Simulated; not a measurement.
# PbSeO (1T monolayer (Janus) type, one sheet): optics runs under varied settings

Aim: run 3 optics inputs for PbSeO (1T monolayer (Janus) type, one sheet) as typed, and read from each log whether it ends well.

Method: plane waves, PAW; the settings change from run to run, as each input shows.

**1. The starting structure**

Symmetry: P3m1, No. 156, trigonal system. The conventional cell has a = 3.667 Å, b = 3.667 Å, c = 29.554 Å, α = 90.00°, β = 90.00°, γ = 120.00°. Pb (site symmetry 3m) has 3 O at 2.30 Å and 3 Se at 2.76 Å as nearest neighbours. O (site symmetry 3m) has 3 Pb at 2.30 Å as nearest neighbours. Se (site symmetry 3m) has 3 Pb at 2.76 Å as nearest neighbours.

Structure file:

```xyz
3
Lattice="3.6666 0.0000 0.0000 -1.8333 3.1753 0.0000 0.0000 0.0000 29.5544" Properties=species:S:1:pos:R:3 pbc="T T T"
Pb    0.0000    0.0000    9.2880
O     0.0000    2.1169   10.1912
Se    1.8333    1.0584    7.5207
```

Cell and atoms come from an earlier r2SCAN relaxation. The cell holds one sheet and vacuum, and is periodic in the plane alone; ε, where given, is a mean over the whole height of the cell, so ε₂ and ε₁ − 1 scale inversely with that height and aren't the sheet's own values. No run includes spin-orbit coupling, which matters for Pb.

For scale, an earlier run with the standard settings (PBE, 6×6×1, gaussian width 0.1 eV, scissors 0 eV) gave tallest peak of ε₂: 49.2 at 0.10 eV.

**2. Run 1**

Input file input.yaml:

```yaml
crystal:
  lattice:
    - [3.6665686677, 0.0, 0.0]
    - [-1.8332843339, 3.1753416109, 0.0]
    - [0.0, 0.0, 29.554445236]
  atoms:
    - { symbol: Pb, position: [0.0, 0.0, 0.31426802] }
    - { symbol: O, position: [0.3333333333, 0.6666666667, 0.3448291616] }
    - { symbol: Se, position: [0.6666666667, 0.3333333333, 0.2544709731] }
  periodic: [true, true, false]
kpoints:
  mp_grid: { grid: [6, 6, 1] }
hamiltonian:
  xc: lda
scf:
  occupations: { method: fermi_dirac, width: 0.02 }
output:
  optics:
    e_range: [0, 15]
    de: 0.1
    sigma: 0.05
    scissors: 0
    scheme: fermi_dirac
    drude_damping: 0.02
    bands: scf
    kdotp_interpolation: "off"
```

What it wrote:

```text
Engine: dft, x86_64-unknown-linux-gnu
Pseudopotentials: kind: paw
Pseudopotential: Pb, paw, valence charge 14, recommended cutoff 420 eV (normal), Pb.paw
Pseudopotential: O, paw, valence charge 6, recommended cutoff 420 eV (normal), O.paw
Pseudopotential: Se, paw, valence charge 16, recommended cutoff 420 eV (normal), Se.paw
Functional definition: SPW92
  exchange = slater_x
  correlation = pw_c
Crystal: 3 atoms, lattice volume = 344.091 Å³
Basis set: ecut = 420 eV, 6687 PW (Γ)
Bands: 22, of which v1, the nominal top of the filled ones, is band 18 counted from 1 (17 counted from 0)
Symmetry: 6 space group operations
Space group: P3m1 (ITA 156), of the structure as read, at distance tolerance 7.0e-5 Å
k-points: 7 of 36 (time reversal used)
Non-local potential: Pb, projectors of the file, l = 0: 2, l = 1: 2, l = 2: 2, l = 3: 2
Non-local potential: O, projectors of the file, l = 0: 2, l = 1: 2, l = 2: 1
Non-local potential: Se, projectors of the file, l = 0: 2, l = 1: 2, l = 2: 3, l = 3: 1
PAW form: soft (Blöchl's): semilocal exchange-correlation on the pseudo side does not see the compensation charge
PAW frozen core: Pb, regenerated for the run's functional, and the local potential with it (the file was generated under x = pbe(κ = 0.804, μ = 0.2195149727645171), c = pbe(β = 0.06672455060314922))
PAW frozen core: O, regenerated for the run's functional, and the local potential with it (the file was generated under x = pbe(κ = 0.804, μ = 0.2195149727645171), c = pbe(β = 0.06672455060314922))
PAW frozen core: Se, regenerated for the run's functional, and the local potential with it (the file was generated under x = pbe(κ = 0.804, μ = 0.2195149727645171), c = pbe(β = 0.06672455060314922))
PAW one-centre angular grid: Pb, 590 points (default); XC on 64 Gauss nodes
PAW one-centre angular grid: O, 110 points (default); XC on 64 Gauss nodes
PAW one-centre angular grid: Se, 590 points (default); XC on 64 Gauss nodes
Initial density: superposition of atomic densities (neutral atoms: chi_scale 0, normalization atom), corrected by the library's trained network
Initial wavefunctions: pseudopotential atomic-orbital guess
Functional: x = slater, c = lda
SCF iter   1: F=—  HF=-17538.725691 eV  |F-HF|=—  |Δ(HF+E_count)|=         —  Δρ=8.15e-3  dr2=5.34e-1  ethr=1.77e-3  ⟨swp⟩=16.1  Hψ=1389  notcnv=0
preconditioner: auto → LDOS  [insulator: Δε(μ)=0.226 eV  Ē_g=14.305 eV  σ=0.020 eV  W_gap=0.54  n_scr=16 (ndim 8)  ℏωp=10.2 eV  f_vac=0.793  D(μ)=1.59/eV (n_scr^D=8)  ε∞_Penn≈1.5  β→1.0]
SCF iter   2: F=—  HF=-17538.697564 eV  |F-HF|=—  |Δ(HF+E_count)|=   2.81e-2  Δρ=6.23e-3  dr2=2.37e-1  ethr=1.48e-3  ⟨swp⟩=3.0  Hψ=279  notcnv=0
SCF iter   3: F=—  HF=-17538.680500 eV  |F-HF|=—  |Δ(HF+E_count)|=   1.71e-2  Δρ=8.81e-4  dr2=7.79e-3  ethr=6.59e-4  ⟨swp⟩=3.0  Hψ=240  notcnv=0
SCF iter   4: F=—  HF=-17538.679644 eV  |F-HF|=—  |Δ(HF+E_count)|=   8.56e-4  Δρ=2.37e-4  dr2=7.68e-4  ethr=2.16e-5  ⟨swp⟩=2.9  Hψ=278  notcnv=0
SCF iter   5: F=—  HF=-17538.679620 eV  |F-HF|=—  |Δ(HF+E_count)|=   2.40e-5  Δρ=6.79e-5  dr2=2.39e-5  ethr=2.13e-6  ⟨swp⟩=2.6  Hψ=225  notcnv=0
SCF iter   6: F=—  HF=-17538.679584 eV  |F-HF|=—  |Δ(HF+E_count)|=   3.69e-5  Δρ=4.01e-5  dr2=5.80e-6  ethr=6.63e-8  ⟨swp⟩=3.3  Hψ=327  notcnv=0
SCF iter   7: F=—  HF=-17538.679631 eV  |F-HF|=—  |Δ(HF+E_count)|=   4.79e-5  Δρ=1.29e-5  dr2=1.05e-6  ethr=1.61e-8  ⟨swp⟩=2.7  Hψ=293  notcnv=0
SCF iter   8: F=—  HF=-17538.679631 eV  |F-HF|=—  |Δ(HF+E_count)|=   8.42e-8  Δρ=3.03e-6  dr2=5.25e-8  ethr=2.92e-9  ⟨swp⟩=2.7  Hψ=274  notcnv=0
SCF iter   9: F=—  HF=-17538.679631 eV  |F-HF|=—  |Δ(HF+E_count)|=   3.81e-8  Δρ=9.24e-7  dr2=8.03e-9  ethr=1.46e-10  ⟨swp⟩=3.7  Hψ=388  notcnv=0
SCF iter  10: F=—  HF=-17538.679631 eV  |F-HF|=—  |Δ(HF+E_count)|=  1.27e-10  Δρ=3.08e-7  dr2=7.32e-10  ethr=2.23e-11  ⟨swp⟩=3.4  Hψ=297  notcnv=0
SCF iter  11: F=—  HF=-17538.679631 eV  |F-HF|=—  |Δ(HF+E_count)|=  3.53e-10  Δρ=7.18e-8  dr2=3.45e-11  ethr=2.03e-12  ⟨swp⟩=3.1  Hψ=329  notcnv=0
SCF iter  12: F=-17538.679631 eV  HF=-17538.679631 eV  |F-HF|=2.18e-11  |Δ(HF+E_count)|=  7.28e-11  Δρ=1.81e-8  dr2=1.14e-12  ethr=1.00e-12  ⟨swp⟩=6.9  Hψ=590  notcnv=0
SCF 1 converged in 12 iterations: F = -17538.679631 eV  dr2 = 1.14e-12
SCF converged after 12 iterations
Free energy (F): -17538.679631 eV
Harris-Foulkes:  -17538.679631 eV  (|F-HF|=2.18e-11)
Internal energy: -17538.676374 eV  (E = F + TS)
E sigma→0 (E₀):  -17538.678003 eV
Entropy (-TS):   -0.003257 eV (-1.086 meV/atom)
Fermi energy:    -6.047518 eV
--- Per-component energies (eV) ---
  E_band       = -954.849833
  E_kinetic    = 581.405057
  E_local      = -64667.965550  (includes V_loc(G=0)·N_el)
  E_nonlocal   = -182.397714
  E_hartree    = 31902.163532
  E_xc         = -391.448236
  E_vxc        = -320.763600  (∫ρ·V_xc dr)
  E_paw        = -12082.492660  (= ΣΔE_a)
  E_vpaw       = -169.456918  (= ΣTr[D̂ρ^β])
  E_aug_tail   = 0.001811  (compensation charges beyond the density's cutoff)
  E_ewald      = 27299.820815
  E_core_change = 2.236570  (= ΣΔE_core)
  E_smearing   = -0.003257  (= −TS)
  E_closure    = -0.000000  (closes the sum)
  Σ components = -17538.679631   (vs F -17538.679631, Δ=0.00e0)
--- Band table (eV; the first three rows and the last of 7) ---
  k-point 0: bands = ["-53.2212", "-53.2165", "-53.2165", "-53.1957", "-53.1957", "-24.0635", "-22.7869", "-22.7869", "-22.6156", "-22.6156", "-22.4592", "-19.3583", "-12.7914", "-8.7401", "-8.7401", "-7.8454", "-6.6217", "-5.8684", "-5.8684", "-2.5119", "-0.6045", "-0.1135"]
  k-point 1: bands = ["-53.2211", "-53.2166", "-53.2165", "-53.1957", "-53.1955", "-24.0854", "-22.7689", "-22.7456", "-22.6479", "-22.6127", "-22.3190", "-19.0474", "-13.0684", "-9.3713", "-8.9866", "-7.6907", "-7.3443", "-6.1140", "-5.8160", "-2.1664", "-0.7303", "0.1751"]
  k-point 2: bands = ["-53.2209", "-53.2167", "-53.2166", "-53.1957", "-53.1950", "-24.1849", "-22.7298", "-22.7029", "-22.6328", "-22.5641", "-21.9733", "-18.3787", "-13.8929", "-10.2357", "-9.4749", "-8.5070", "-7.4787", "-6.4689", "-5.5832", "-2.4484", "-0.3977", "0.8051"]
  k-point 6: bands = ["-53.2207", "-53.2167", "-53.2167", "-53.1952", "-53.1951", "-24.2239", "-22.8734", "-22.6506", "-22.6111", "-22.6057", "-21.4093", "-17.7793", "-14.6797", "-10.7375", "-9.6863", "-9.5615", "-7.6520", "-7.0720", "-5.1901", "-1.0317", "-0.4044", "-0.1050"]
  the weakly bound empty levels are not read free of the cell's end (no_gap_told)
```

It took 7.8 s on 1 × NVIDIA H100 80GB HBM3 with 2 threads of AMD EPYC 7R13 (Zen 3), shared host; peak host memory 1.2 GiB.

optics.tsv begins:

```
# drude_damping_ev = 2e-2
# drude_plasma_energy_squared_ev2(xx yy zz xy xz yz) = 0.208330 0.208330 0.000000 0.000000 0.000000 0.000000
# drude_plasma_energy_ev(xx yy zz) = 0.456432 0.456432 0.000000
# f_sum_n_eff(xx yy zz) = 7.803412 7.803412 7.623490 of n_electrons = 36.000000
# n_bands = 22
# valid_up_to_ev = 5.789126
```

The dielectric function from optics.tsv (yy equals xx), one row in 2 (narrow peaks fall between the rows), cut at 5.7 eV, above which the bands summed leave lines out:

```csv
E (eV),ε₂ xx,ε₂ zz,ε₁ xx,ε₁ zz
0.10,4.61,0.00,-10.49,2.00
0.30,8.61,0.00,4.11,2.01
0.50,4.60,0.00,4.23,2.03
0.70,2.89,0.00,1.11,2.06
0.90,3.98,0.00,0.22,2.10
1.10,0.38,0.00,1.13,2.18
1.30,1.18,0.03,1.85,2.31
1.50,1.81,0.28,2.75,2.50
1.70,2.48,0.35,2.13,2.80
1.90,1.26,1.77,0.66,1.88
2.10,0.49,0.44,1.10,1.81
2.30,0.20,0.74,1.70,1.42
2.50,0.38,0.36,2.25,1.91
2.70,0.75,0.52,2.46,2.01
2.90,0.53,0.59,2.60,2.15
3.10,1.71,0.85,3.91,2.86
3.30,1.05,1.26,1.27,0.57
3.50,0.73,0.67,3.36,1.65
3.70,1.41,0.17,4.02,1.29
3.90,7.29,0.05,5.33,1.96
4.10,3.41,0.38,-3.45,2.32
4.30,0.75,1.33,0.63,2.97
4.50,3.60,1.62,2.16,2.19
4.70,2.07,1.60,-2.21,1.01
4.90,0.33,0.93,-0.34,1.41
5.10,1.30,1.58,0.95,1.51
5.30,0.64,1.08,-0.18,0.78
5.50,0.63,0.49,0.58,1.37
5.70,0.75,1.47,0.79,2.03
```

Tallest peaks of ε₂ in the range shown (mean of the periodic axes): 8.6 at 0.30 eV, 5.7 at 0.60 eV, 8.4 at 4.00 eV. The bands are partly filled, so the low end hangs on the mesh and the damping.

**3. Run 2**

input.yaml, as its differences from that of step 2:

```diff
@@ -11,5 +11,5 @@
 kpoints:
-  mp_grid: { grid: [6, 6, 1] }
+  mp_grid: { grid: [12, 12, 1] }
 hamiltonian:
-  xc: lda
+  xc: pbesol
 scf:
@@ -18,4 +18,4 @@
   optics:
-    e_range: [0, 15]
-    de: 0.1
+    e_range: [2, 20]
+    de: 0.05
     sigma: 0.05
@@ -23,4 +23,3 @@
     scheme: fermi_dirac
-    drude_damping: 0.02
+    drude_damping: 0.1
     bands: scf
-    kdotp_interpolation: "off"
```

What it wrote:

```text
Engine: dft, x86_64-unknown-linux-gnu
Pseudopotentials: kind: paw
Pseudopotential: Pb, paw, valence charge 14, recommended cutoff 420 eV (normal), Pb.paw
Pseudopotential: O, paw, valence charge 6, recommended cutoff 420 eV (normal), O.paw
Pseudopotential: Se, paw, valence charge 16, recommended cutoff 420 eV (normal), Se.paw
Functional definition: PBEsol
  exchange = pbesol_x
  correlation = pbesol_c
Crystal: 3 atoms, lattice volume = 344.091 Å³
Basis set: ecut = 420 eV, 6687 PW (Γ)
Bands: 22, of which v1, the nominal top of the filled ones, is band 18 counted from 1 (17 counted from 0)
Symmetry: 6 space group operations
Space group: P3m1 (ITA 156), of the structure as read, at distance tolerance 7.0e-5 Å
k-points: 19 of 144 (time reversal used)
Non-local potential: Pb, projectors of the file, l = 0: 2, l = 1: 2, l = 2: 2, l = 3: 2
Non-local potential: O, projectors of the file, l = 0: 2, l = 1: 2, l = 2: 1
Non-local potential: Se, projectors of the file, l = 0: 2, l = 1: 2, l = 2: 3, l = 3: 1
PAW form: soft (Blöchl's): semilocal exchange-correlation on the pseudo side does not see the compensation charge
PAW frozen core: Pb, regenerated for the run's functional, and the local potential with it (the file was generated under x = pbe(κ = 0.804, μ = 0.2195149727645171), c = pbe(β = 0.06672455060314922))
PAW frozen core: O, regenerated for the run's functional, and the local potential with it (the file was generated under x = pbe(κ = 0.804, μ = 0.2195149727645171), c = pbe(β = 0.06672455060314922))
PAW frozen core: Se, regenerated for the run's functional, and the local potential with it (the file was generated under x = pbe(κ = 0.804, μ = 0.2195149727645171), c = pbe(β = 0.06672455060314922))
PAW one-centre angular grid: Pb, 590 points (default); XC on 64 Gauss nodes
PAW one-centre angular grid: O, 110 points (default); XC on 64 Gauss nodes
PAW one-centre angular grid: Se, 590 points (default); XC on 64 Gauss nodes
Initial density: superposition of atomic densities (neutral atoms: chi_scale 0, normalization atom), corrected by the library's trained network
Initial wavefunctions: pseudopotential atomic-orbital guess
Functional: x = pbesol(κ = 0.804, μ = 0.12345679012345678), c = pbesol(β = 0.046)
SCF iter   1: F=—  HF=-17738.024302 eV  |F-HF|=—  |Δ(HF+E_count)|=         —  Δρ=7.27e-3  dr2=4.26e-1  ethr=1.77e-3  ⟨swp⟩=15.6  Hψ=3609  notcnv=0
preconditioner: auto → LDOS  [insulator: Δε(μ)=0.065 eV  Ē_g=14.374 eV  σ=0.020 eV  W_gap=0.64  n_scr=16 (ndim 8)  ℏωp=10.2 eV  f_vac=0.793  D(μ)=1.20/eV (n_scr^D=6)  ε∞_Penn≈1.5  β→1.0]
SCF iter   2: F=—  HF=-17738.124374 eV  |F-HF|=—  |Δ(HF+E_count)|=   1.00e-1  Δρ=1.46e-2  dr2=1.30e0  ethr=1.18e-3  ⟨swp⟩=3.9  Hψ=1028  notcnv=0  recentre
SCF iter   3: F=—  HF=-17737.984561 eV  |F-HF|=—  |Δ(HF+E_count)|=   1.40e-1  Δρ=1.41e-3  dr2=2.14e-2  ethr=1.18e-3  ⟨swp⟩=3.1  Hψ=882  notcnv=0
SCF iter   4: F=—  HF=-17737.982178 eV  |F-HF|=—  |Δ(HF+E_count)|=   2.38e-3  Δρ=2.96e-4  dr2=5.77e-4  ethr=5.95e-5  ⟨swp⟩=4.2  Hψ=888  notcnv=0
SCF iter   5: F=—  HF=-17737.982114 eV  |F-HF|=—  |Δ(HF+E_count)|=   6.47e-5  Δρ=9.48e-5  dr2=3.39e-5  ethr=1.60e-6  ⟨swp⟩=3.1  Hψ=984  notcnv=0
SCF iter   6: F=—  HF=-17737.982130 eV  |F-HF|=—  |Δ(HF+E_count)|=   1.69e-5  Δρ=2.76e-5  dr2=2.42e-6  ethr=9.40e-8  ⟨swp⟩=3.1  Hψ=884  notcnv=0
SCF iter   7: F=—  HF=-17737.982178 eV  |F-HF|=—  |Δ(HF+E_count)|=   4.76e-5  Δρ=8.30e-6  dr2=3.51e-7  ethr=6.72e-9  ⟨swp⟩=3.2  Hψ=870  notcnv=0
SCF iter   8: F=—  HF=-17737.982179 eV  |F-HF|=—  |Δ(HF+E_count)|=   5.07e-7  Δρ=2.02e-6  dr2=1.52e-8  ethr=9.75e-10  ⟨swp⟩=3.5  Hψ=856  notcnv=0
SCF iter   9: F=—  HF=-17737.982179 eV  |F-HF|=—  |Δ(HF+E_count)|=   2.48e-8  Δρ=4.99e-7  dr2=1.15e-9  ethr=4.23e-11  ⟨swp⟩=3.2  Hψ=832  notcnv=0
SCF iter  10: F=—  HF=-17737.982179 eV  |F-HF|=—  |Δ(HF+E_count)|=  7.86e-10  Δρ=1.17e-7  dr2=1.09e-10  ethr=3.20e-12  ⟨swp⟩=3.0  Hψ=865  notcnv=0
SCF iter  11: F=-17737.982179 eV  HF=-17737.982179 eV  |F-HF|=1.46e-11  |Δ(HF+E_count)|=  4.00e-11  Δρ=3.77e-8  dr2=6.09e-12  ethr=1.00e-12  ⟨swp⟩=5.4  Hψ=2393  notcnv=0
SCF 1 converged in 11 iterations: F = -17737.982179 eV  dr2 = 6.09e-12
Optics k sum: 0 of 19 k-points
[...]
SCF converged after 11 iterations
Free energy (F): -17737.982179 eV
Harris-Foulkes:  -17737.982179 eV  (|F-HF|=1.46e-11)
Internal energy: -17737.981310 eV  (E = F + TS)
E sigma→0 (E₀):  -17737.981744 eV
Entropy (-TS):   -0.000869 eV (-0.290 meV/atom)
Fermi energy:    -5.791088 eV
--- Per-component energies (eV) ---
  E_band       = -946.131868
  E_kinetic    = 581.054074
  E_local      = -64659.485265  (includes V_loc(G=0)·N_el)
  E_nonlocal   = -189.342810
  E_hartree    = 31902.419549
  E_xc         = -391.393469
  E_vxc        = -319.738200  (∫ρ·V_xc dr)
  E_paw        = -12282.161826  (= ΣΔE_a)
  E_vpaw       = -163.460340  (= ΣTr[D̂ρ^β])
  E_aug_tail   = 0.001767  (compensation charges beyond the density's cutoff)
  E_ewald      = 27299.820815
  E_core_change = 1.105855  (= ΣΔE_core)
  E_smearing   = -0.000869  (= −TS)
  E_closure    = -0.000000  (closes the sum)
  Σ components = -17737.982179   (vs F -17737.982179, Δ=0.00e0)
--- Band table (eV; the first three rows and the last of 19) ---
  k-point 0: bands = ["-52.8408", "-52.8388", "-52.8388", "-52.8260", "-52.8260", "-24.0227", "-22.6059", "-22.6059", "-22.4387", "-22.4387", "-22.3083", "-19.1192", "-12.5408", "-8.5264", "-8.5264", "-7.6278", "-6.3500", "-5.6504", "-5.6504", "-2.2123", "-0.4755", "-0.0916"]
  k-point 1: bands = ["-52.8408", "-52.8388", "-52.8388", "-52.8260", "-52.8259", "-24.0250", "-22.6056", "-22.5941", "-22.4500", "-22.4388", "-22.2710", "-19.0364", "-12.6037", "-8.7468", "-8.5918", "-7.5626", "-6.3457", "-5.8975", "-5.7231", "-1.9135", "-0.5194", "-0.0195"]
  k-point 2: bands = ["-52.8407", "-52.8388", "-52.8388", "-52.8259", "-52.8257", "-24.0397", "-22.5892", "-22.5646", "-22.4711", "-22.4362", "-22.1760", "-18.8066", "-12.8099", "-9.1507", "-8.7711", "-7.4764", "-7.1217", "-5.8976", "-5.5563", "-1.8840", "-0.4767", "0.3045"]
  k-point 18: bands = ["-52.8403", "-52.8390", "-52.8390", "-52.8254", "-52.8254", "-24.1620", "-22.6904", "-22.4739", "-22.4342", "-22.4289", "-21.3196", "-17.5110", "-14.3941", "-10.5102", "-9.4935", "-9.3413", "-7.4478", "-6.8556", "-4.9217", "-0.7788", "-0.0908", "0.1729"]
  the weakly bound empty levels are not read free of the cell's end (no_gap_told)
```

Wall time 36 s (1 × NVIDIA H100 80GB HBM3 with 2 threads of AMD EPYC 7R13 (Zen 3), shared host); peak host memory 1.7 GiB.

From the head of optics.tsv:

```
# eps2_relative_error = 0.0054
# drude_weight_relative_error = 0.0222
# drude_damping_ev = 1e-1
# drude_plasma_energy_squared_ev2(xx yy zz xy xz yz) = 0.516178 0.516178 0.000000 0.000000 0.000000 0.000000
# drude_plasma_energy_ev(xx yy zz) = 0.718455 0.718455 0.000000
# f_sum_n_eff(xx yy zz) = 7.897317 7.897317 7.574553 of n_electrons = 36.000000
# n_bands = 22
# valid_up_to_ev = 5.109667
```

The dielectric function from optics.tsv (yy equals xx), one row in 4 (narrow peaks fall between the rows), cut at 5.1 eV, above which the bands summed leave lines out:

```csv
E (eV),ε₂ xx,ε₂ zz,ε₁ xx,ε₁ zz
2.00,1.04,1.07,0.57,2.46
2.20,0.44,1.15,1.15,1.45
2.40,0.31,0.26,1.57,1.53
2.60,0.30,0.31,2.00,2.15
2.80,0.64,0.74,2.36,2.24
3.00,1.01,1.08,2.18,1.80
3.20,0.80,0.76,2.11,1.56
3.40,0.66,0.59,2.46,1.61
3.60,0.77,0.51,3.25,1.72
3.80,2.34,0.52,4.28,1.89
4.00,4.67,0.78,2.18,2.01
4.20,3.29,0.83,0.33,1.87
4.40,2.41,0.82,0.33,1.94
4.60,2.37,1.14,0.41,2.21
4.80,2.06,1.81,-0.26,1.44
5.00,1.31,1.01,-0.14,1.26
```

Tallest peaks of ε₂ in the range shown (mean of the periodic axes): 1.0 at 3.00 eV, 4.7 at 4.00 eV, 2.4 at 4.65 eV. The bands are partly filled, so the low end hangs on the mesh and the damping.

(Continued in part 2 of 2.)
